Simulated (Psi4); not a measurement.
# AlH3Br− (SMILES [AlH3-][Br]): BLYP/def2-TZVP

Aim: the energy change on altering one bond length of AlH3Br− at BLYP/def2-TZVP, from 2 runs. 

The results are computed with Psi4 1.11.

6 further runs of the same task are left out: 6 that didn't finish.

### 1 The system as given

The species is AlH3Br− (5 atoms), meant as a singlet with charge -1. SMILES: `[AlH3-][Br]`. Geometry: a GFN2-xTB relaxation, a rough one for these elements and not checked as a minimum.

Bond lengths: Al1–Br2 2.304 Å, Al1–H3 1.604 Å, Al1–H4 1.604 Å, Al1–H5 1.604 Å. Angles: Br2–Al1–H3 106.9°, Br2–Al1–H4 106.9°, Br2–Al1–H5 106.9°, H3–Al1–H4 112.0°, H3–Al1–H5 111.9°, H4–Al1–H5 111.9°.

### 2 The energy at BLYP/def2-TZVP

Contents of run.py:

```python
import psi4

psi4.set_memory(1600000000)
psi4.set_num_threads(1)
psi4.core.set_output_file('psi4.out', False)

molecule = psi4.geometry("""
-1 1
Al     0.111890    -0.001540    -0.142390
Br    -1.314590     0.020460     1.667290
H      0.134100     1.487580    -0.738230
H     -0.483530    -1.058610    -1.191520
H      1.552130    -0.447890     0.404850
symmetry c1
""")

psi4.set_options({
    'puream': True,
    'e_convergence': 1e-09,
    'd_convergence': 1e-08,
    'scf_type': 'pk',
    'dft_radial_points': 99,
    'dft_spherical_points': 590,
})

e_tot, wfn = psi4.energy("blyp/def2-TZVP", return_wfn=True)
psi4.oeprop(wfn, "QUADRUPOLE", "DIPOLE", "MAYER_INDICES")
print('E =', round(e_tot, 9))
```

Command:

```
$ python run.py
```

psi4.out:

```text
=> Loading Basis Set <=

    Name: DEF2-TZVP
    Role: ORBITAL
    Keyword: BASIS

         ---------------------------------------------------------
                                   SCF
                              RKS Reference
                        1 Threads,   1525 MiB Core
         ---------------------------------------------------------

  ==> Geometry <==

    Molecular point group: c1
    Full point group: C1

    Geometry (in Angstrom), charge = -1, multiplicity = 1:

       Center              X                  Y                   Z               Mass
    ------------   -----------------  -----------------  -----------------  -----------------
         AL           1.025506600963    -0.015807368299    -1.301012278996    26.981538530000
         BR          -0.400973399037     0.006192631701     0.508667721004    78.918337600000
         H            1.047716600963     1.473312631701    -1.896852278996     1.007825032230
         H            0.430086600963    -1.072877368299    -2.350142278996     1.007825032230
         H            2.465746600963    -0.462157368299    -0.753772278996     1.007825032230

  Running in c1 symmetry.

  Rotational constants: A =      2.36713  B =      0.13557  C =      0.13556 [cm^-1]
  Rotational constants: A =  70964.67581  B =   4064.20572  C =   4064.07738 [MHz]
  Nuclear repulsion =  135.491188505675325

  Charge       = -1
  Multiplicity = 1
  Electrons    = 52
  Nalpha       = 26
  Nbeta        = 26

  ==> Algorithm <==

  SCF Algorithm Type is PK.
  DIIS enabled.
  MOM disabled.
  Fractional occupation disabled.
  Guess Type is SAD.
  Energy threshold   = 1.00e-09
  Density threshold  = 1.00e-08
  Integral threshold = 1.00e-12

  ==> Primary Basis <==

  Basis Set: DEF2-TZVP
    Blend: DEF2-TZVP
    Number of shells: 41
    Number of basis functions: 103
    Number of Cartesian functions: 115
    Spherical Harmonics?: true
    Max angular momentum: 3

  ==> DFT Potential <==

   => LibXC <=

    Version 7.1.2

   => Composite Functional: BLYP <=

    BLYP GGA Exchange-Correlation Functional

    Deriv               =              1
    GGA                 =           TRUE
    Meta                =          FALSE

    Exchange Hybrid     =          FALSE
    MP2 Hybrid          =          FALSE

   => Exchange Functionals <=

    1.0000     XC_GGA_X_B88

   => Correlation Functionals <=

    1.0000     XC_GGA_C_LYP

   => LibXC Density Thresholds  <==

    XC_GGA_C_LYP:  1.00E-14
    XC_GGA_X_B88:  1.00E-15

   => Molecular Quadrature <=

    Radial Scheme          =       TREUTLER
    Pruning Scheme         =           NONE
    Nuclear Scheme         =       TREUTLER

    Blocking Scheme        =         OCTREE
    BS radius alpha        =              1
    Pruning alpha          =              1
    Radial Points          =             99
    Spherical Points       =            590
    Total Points           =         277909
    Total Blocks           =           2060
    Max Points             =            256
    Max Functions          =            102
    Weights Tolerance      =       1.00E-15

  ==> Integral Setup <==

  Using in-core PK algorithm.
   Calculation information:
      Number of atoms:                   5
      Number of AO shells:              41
      Number of primitives:             84
      Number of atomic orbitals:       115
      Number of basis functions:       103

      Integral cutoff                 1.00e-12
      Number of threads:                 1

  Performing in-core PK
  Using 28692092 doubles for integral storage.
  We computed 326896 shell quartets total.
  Whereas there are 371091 unique shell quartets.

  ==> DiskJK: Disk-Based J/K Matrices <==

    J tasked:                  Yes
    K tasked:                   No
    wK tasked:                  No
    Memory [MiB]:              858
    Schwarz Cutoff:          1E-12

  Cached 33.3% of DFT collocation blocks in 0.207 [GiB].

  Minimum eigenvalue in the overlap matrix is 9.4107097350E-03.
  Reciprocal condition number of the overlap matrix is 2.0055809555E-03.
    Using symmetric orthogonalization.

  ==> Pre-Iterations <==

  SCF Guess: Superposition of Atomic Densities via on-the-fly atomic UHF (no occupation information).

   -------------------------
    Irrep   Nso     Nmo
   -------------------------
     A        103     103
   -------------------------
    Total     103     103
   -------------------------

  ==> Iterations <==

                        Total Energy        Delta E     RMS |[F,P]|

   @RKS iter SAD: -2816.72414195368447   -2.81672e+03   0.00000e+00
   @RKS iter   1: -2817.99308491474767   -1.26894e+00   1.64273e-02 ADIIS/DIIS
   @RKS iter   2: -2817.75623451707906    2.36850e-01   1.94731e-02 ADIIS/DIIS
   @RKS iter   3: -2818.50985690945754   -7.53622e-01   1.05595e-03 ADIIS/DIIS
   @RKS iter   4: -2818.51629484024761   -6.43793e-03   6.61026e-04 ADIIS/DIIS
   @RKS iter   5: -2818.51904231031904   -2.74747e-03   1.30612e-04 ADIIS/DIIS
   @RKS iter   6: -2818.51916332160181   -1.21011e-04   7.76141e-06 DIIS
   @RKS iter   7: -2818.51916369276842   -3.71167e-07   2.29976e-06 DIIS
   @RKS iter   8: -2818.51916373243466   -3.96662e-08   7.56451e-07 DIIS
   @RKS iter   9: -2818.51916373556696   -3.13230e-09   8.18309e-08 DIIS
   @RKS iter  10: -2818.51916373560834   -4.13820e-11   7.04338e-09 DIIS
  Energy and wave function converged.

  ==> Post-Iterations <==

   Electrons on quadrature grid:
      Ntotal   =   51.9999992898 ; deviation = -7.102e-07

    Orbital Energies [Eh]
    ---------------------

    Doubly Occupied:

       1A   -480.924149     2A    -61.619994     3A    -55.543526
       4A    -55.542433     5A    -55.542432     6A    -55.197942
       7A     -8.184437     8A     -6.060841     9A     -6.057401
      10A     -6.057400    11A     -3.705992    12A     -2.317383
      13A     -2.313402    14A     -2.313397    15A     -2.268838
      16A     -2.267753    17A     -2.267752    18A     -2.265126
      19A     -2.265126    20A     -0.491782    21A     -0.178656
      22A     -0.089995    23A     -0.081968    24A     -0.081937
      25A     -0.041353    26A     -0.041294

    Virtual:

      27A      0.170292    28A      0.212598    29A      0.212704
      30A      0.249959    31A      0.262856    32A      0.309982
      33A      0.310000    34A      0.330588    35A      0.330667
      36A      0.330706    37A      0.360189    38A      0.396848
      39A      0.396906    40A      0.443795    41A      0.443860
      42A      0.487240    43A      0.487351    44A      0.507596
      45A      0.583740    46A      0.583818    47A      0.586285
      48A      0.666171    49A      0.680500    50A      0.680684
      51A      0.841487    52A      0.890458    53A      0.890472
      54A      0.937400    55A      0.937581    56A      0.966127
      57A      0.992779    58A      1.022177    59A      1.022194
      60A      1.050285    61A      1.146224    62A      1.146351
      63A      1.151678    64A      1.487988    65A      1.487999
      66A      1.529671    67A      1.529757    68A      1.566280
      69A      1.661616    70A      1.668156    71A      1.690965
      72A      1.691078    73A      1.741450    74A      1.746629
      75A      1.746644    76A      1.888688    77A      1.889093
      78A      1.913981    79A      1.914074    80A      1.987354
      81A      2.090717    82A      2.090908    83A      2.091870
      84A      2.152534    85A      2.152726    86A      2.163147
      87A      2.203409    88A      2.376591    89A      2.376841
      90A      2.488441    91A      2.743723    92A      2.881098
      93A      2.881271    94A      4.092894    95A      4.092923
      96A      4.161845    97A      4.161855    98A      4.259917
      99A      7.396962   100A      7.659361   101A      9.284567
     102A      9.284615   103A      9.411720

    Final Occupation by Irrep:
              A
    DOCC [    26 ]
    NA   [    26 ]
    NB   [    26 ]

  @RKS Final Energy: -2818.51916373560834

   => Energetics <=

    Nuclear Repulsion Energy =            135.4911885056753249
    One-Electron Energy =               -4202.1746750356533084
    Two-Electron Energy =                1359.4833851712949127
    DFT Exchange-Correlation Energy =    -111.3190623769251459
    Empirical Dispersion Energy =           0.0000000000000000
    VV10 Nonlocal Energy =                  0.0000000000000000
    Total Energy =                      -2818.5191637356083447

Computation Completed

Properties will be evaluated at   0.000000,   0.000000,   0.000000 [a0]

Properties computed using the SCF density matrix

 Multipole Moments:

 ------------------------------------------------------------------------------------
     Multipole            Electronic (a.u.)      Nuclear  (a.u.)        Total (a.u.)
 ------------------------------------------------------------------------------------

 L = 1.  Multiply by 2.5417464519 to convert [e a0] to [Debye]
 Dipole X            :         -7.2955834            6.1247283           -1.1708551
 Dipole Y            :          0.1139298           -0.0953854            0.0185444
 Dipole Z            :          9.2516582           -7.7678255            1.4838327
 Magnitude           :                                                    1.8902394

 ------------------------------------------------------------------------------------

	total time  =          7 seconds =       0.12 minutes

Properties will be evaluated at   0.000000,   0.000000,   0.000000 [a0]
OEProp: No title given, name of density matrix used for the following properties is 'SCF density'

 Multipole Moments:

 ------------------------------------------------------------------------------------
     Multipole            Electronic (a.u.)      Nuclear  (a.u.)        Total (a.u.)
 ------------------------------------------------------------------------------------

 L = 1.  Multiply by 2.5417464519 to convert [e a0] to [Debye]
 Dipole X            :         -7.2955834            6.1247283           -1.1708551
 Dipole Y            :          0.1139298           -0.0953854            0.0185444
 Dipole Z            :          9.2516582           -7.7678255            1.4838327
 Magnitude           :                                                    1.8902394

 L = 2.  Multiply by 1.3450342976 to convert [e a0^2] to [Debye ang]
 Quadrupole XX       :       -129.7100232           95.2099751          -34.5000481
 Quadrupole XY       :          1.3126063           -1.2678142            0.0447921
 Quadrupole XZ       :        108.5201648         -104.7749510            3.7452139
 Quadrupole YY       :        -44.1874740           12.6411979          -31.5462761
 Quadrupole YZ       :         -1.6750844            1.6166986           -0.0583859
 Quadrupole ZZ       :       -181.8093465          145.5195279          -36.2898187
 Traceless XX        :        -11.1410753           10.7530748           -0.3880005
 Traceless YY        :         74.3814739          -71.8157024            2.5657715
 Traceless ZZ        :        -63.2403986           61.0626276           -2.1777711

 ------------------------------------------------------------------------------------

  Mayer Bond Indices:

  Irrep: 1 Size: 5 x 5

                 1                   2                   3                   4                   5

    1     0.00000000000000     0.84051198139552     0.90554783869568     0.90565287036490     0.90562059650283
    2     0.84051198139552     0.00000000000000    -0.00078970224552    -0.00085195163861    -0.00083426771278
    3     0.90554783869568    -0.00078970224552     0.00000000000000     0.00602497787510     0.00597836102489
    4     0.90565287036490    -0.00085195163861     0.00602497787510     0.00000000000000     0.00598358835570
    5     0.90562059650283    -0.00083426771278     0.00597836102489     0.00598358835570     0.00000000000000

  Atomic Valences:

 #  #
 Irrep: 1
      1:    3.557333286958922
      2:    0.838036059798604
      3:    0.916761475350146
      4:    0.916809484957086
      5:    0.916748278170631
```

Standard output:

```text
Memory set to   1.490 GiB by Python driver.
  Threads set to 1 by Python driver.
E = -2818.519163736
```

Run time: 8.4 s. Hardware: 1 thread of Intel Xeon 6975P-C (Granite Rapids), shared host; peak memory 0.68 GiB.

(Part 1 of 2 ends here.)
